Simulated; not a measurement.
# CaYTa3Si3O16: random occupations of a lattice

Aim: for CaYTa3Si3O16, see how the arrangement of the elements on one lattice changes energy, volume and gap.

Program: an electronic-structure code. Level of theory: DFT PBE, scalar-relativistic, plane waves, PAW. These are calculated values, not measurements.

1 further run of the same task is left out (it didn't finish). Runs told in other sessions of the task aren't counted.

**1. The system as given**

The cell holds 24 atoms (CaO16Si3Ta3Y): a = 6.737 Å, b = 6.737 Å, c = 6.737 Å, α = 60.00°, β = 60.00°, γ = 60.00°.

The sites of an ideal fluorite lattice, at a guessed lattice constant, take 3 Ta, 1 Ca, 3 Si, 1 Y; 16 O (sublattices apart by semicolons), with a shake of 0.02 Å. Warren-Cowley parameters of the first shell (negative: unlike neighbours preferred): Ca-Si -0.33, Ca-Ta +0.11, Ca-Y -0.33, Si-Ta -0.33, Si-Y +0.11, Ta-Y -0.33. In a cell this small the draw can fall short of the order aimed at.

Coordinates:

```xyz
24
Lattice="-4.7636 4.7636 0.0000 -4.7636 0.0000 4.7636 0.0000 4.7636 4.7636" Properties=species:S:1:pos:R:3 pbc="T T T"
O    -8.3437    5.9940    5.9736
O    -5.9224    3.5712    5.9819
O    -5.9554    5.9695    3.5646
O    -8.3332    8.3339    8.3514
O    -3.5911    3.5868    3.5868
O    -5.9433    5.9569    8.3696
O    -5.9678    8.3433    5.9430
O    -3.5984    5.9493    5.9453
O    -5.9860    3.5735    3.5928
O    -3.5764    1.1837    3.5983
O    -3.5601    3.5515    1.1685
O    -5.9360    5.9753    5.9398
O    -1.1768    1.1845    1.1872
O    -3.5505    3.5700    5.9494
O    -3.5680    5.9880    3.5696
O    -1.1691    3.5644    3.5562
Si   -9.4849    7.1294    7.1578
Si   -4.7786    7.1359    7.1484
Si   -7.1312    7.1345    4.8003
Ca   -4.7845    0.0348    4.7618
Y    -2.3474    2.3956    0.0535
Ta   -2.4082    0.0159    2.3999
Ta   -7.1294    4.7829    7.1411
Ta   -4.8073    4.8010    4.7453
```

**2. Relaxing on a coarse mesh**

Cell and atoms move without symmetry, on a coarse mesh with loose thresholds.

input.yaml

```yaml
crystal:
  lattice:
    - [-4.76357274, 4.76357274, 0.0]
    - [-4.76357274, 0.0, 4.76357274]
    - [0.0, 4.76357274, 4.76357274]
  atoms:
    - { symbol: O, position: [0.877928346, 0.8736383051, 0.3803732917] }
    - { symbol: O, position: [0.3686004677, 0.8746601761, 0.3810947034] }
    - { symbol: O, position: [0.8775370603, 0.3726674996, 0.375629177] }
    - { symbol: O, position: [0.8728351415, 0.8765151688, 0.8766643974] }
    - { symbol: O, position: [0.3769272787, 0.3769321804, 0.3760369401] }
    - { symbol: O, position: [0.3705807378, 0.8770789588, 0.8799215821] }
    - { symbol: O, position: [0.8783470761, 0.3744488318, 0.8731424735] }
    - { symbol: O, position: [0.3781202791, 0.3772783631, 0.870791547] }
    - { symbol: O, position: [0.6262824327, 0.6303307634, 0.1238895914] }
    - { symbol: O, position: [0.1219468842, 0.6288370112, 0.1265335608] }
    - { symbol: O, position: [0.6238155202, 0.1235536384, 0.1217379421] }
    - { symbol: O, position: [0.6267869101, 0.6193289585, 0.6275931252] }
    - { symbol: O, position: [0.1232329151, 0.1238003464, 0.1254224625] }
    - { symbol: O, position: [0.1229230598, 0.6224217204, 0.62651456] }
    - { symbol: O, position: [0.6283492877, 0.1206656288, 0.6286921869] }
    - { symbol: O, position: [0.1235718494, 0.121851171, 0.6246905555] }
    - { symbol: Si, position: [0.9925821661, 0.9985588048, 0.5040607521] }
    - { symbol: Si, position: [0.5002737405, 0.502891263, 0.9977475476] }
    - { symbol: Si, position: [0.9935115655, 0.5035087496, 0.5042034995] }
    - { symbol: Ca, position: [0.006026119, 0.9983616498, 0.0012724371] }
    - { symbol: "Y", position: [0.4922206749, 0.0005609166, 0.0106764478] }
    - { symbol: Ta, position: [0.0025381545, 0.503009129, 0.0007989989] }
    - { symbol: Ta, position: [0.5008073055, 0.9958469815, 0.503256706] }
    - { symbol: Ta, position: [0.5104401573, 0.4987396886, 0.4974152429] }
  symmetry: { detect: false }
basis:
  ecutwfc: 420
kpoints:
  mp_grid: { grid: [2, 2, 2], shift: [0.5, 0.5, 0.5] }
hamiltonian:
  xc: pbe
scf:
  occupations: { method: gaussian, width: 0.1 }
  lower_state_search: "off"
output:
  forces: true
  stress: true
  eigenvalues: true
relax:
  adjacent_minimum: "off"
  f_tol: 0.04
  max_steps: 50
  cell: { stress_tol: 0.3 }
```

Launch:

```bash
> dft run input.yaml --threads 4 --pin off --max-ram 9216MiB --backend cpu --events-out ev --progress --plain --runs-dir out
```

What it wrote, shortened:

```text
Warning: RAYON_NUM_THREADS=4 ignored (pool sized by the plan → 4); use --threads N
[...]
Pseudopotentials: kind: paw
Pseudopotential: O, paw, valence charge 6, recommended cutoff 420 eV (normal), O.paw
Pseudopotential: Si, paw, valence charge 4, recommended cutoff 420 eV (normal), Si.paw
Pseudopotential: Ca, paw, valence charge 10, recommended cutoff 420 eV (normal), Ca.paw
Pseudopotential: Y, paw, valence charge 11, recommended cutoff 420 eV (normal), Y.paw
Pseudopotential: Ta, paw, valence charge 13, recommended cutoff 420 eV (normal), Ta.paw
Functional definition: PBE
[...]
Crystal: 24 atoms, lattice volume = 216.186 Å³
[...]
relax step  13: F+E_penalty+E_count = -46475.08076983 eV  Δ(F+E_penalty+E_count) = -4.021e-2 eV  max|allowed force component| = 4.421e-1 eV/Å  Δτ_max = 0.0540 Å  P = -0.326 GPa  Ω = 251.325 Å³  energy of the carried Pulay correction = -1.716e-1 eV  (7 SCF iters, dr2 threshold 2.40e-6 eV, accepted)
[...]
relax step  16: F+E_penalty+E_count = -46475.65587581 eV  Δ(F+E_penalty+E_count) = -5.515e-1 eV  max|allowed force component| = 3.411e-2 eV/Å  Δτ_max = 0.0000 Å  P = +3.000 GPa  Ω = 251.150 Å³  stress off target by 5.06e0 GPa  SCF on the basis re-selected at this cell (its energy is not [...]
relax step  17: F+E_penalty+E_count = -46475.71282568 eV  Δ(F+E_penalty+E_count) = -5.695e-2 eV  max|allowed force component| = 1.501e-1 eV/Å  Δτ_max = 0.0573 Å  P = +0.773 GPa  Ω = 255.134 Å³  energy of the carried Pulay correction = -2.025e-2 eV  (7 SCF iters, dr2 threshold 2.40e-6 eV, accepted)
```

(Continued in part 2 of 4.)

Wall-clock times with 24 atoms in the input, where recorded: PBE single point (2 runs), 48 to 53 s each; PBE cell relaxation (2 runs), 34 s to 2.2 min each. They ran on 4 threads of Arm Neoverse V1. Each time covers all that its run computed. The hosts were shared, so the times are rough. The program was a development build.
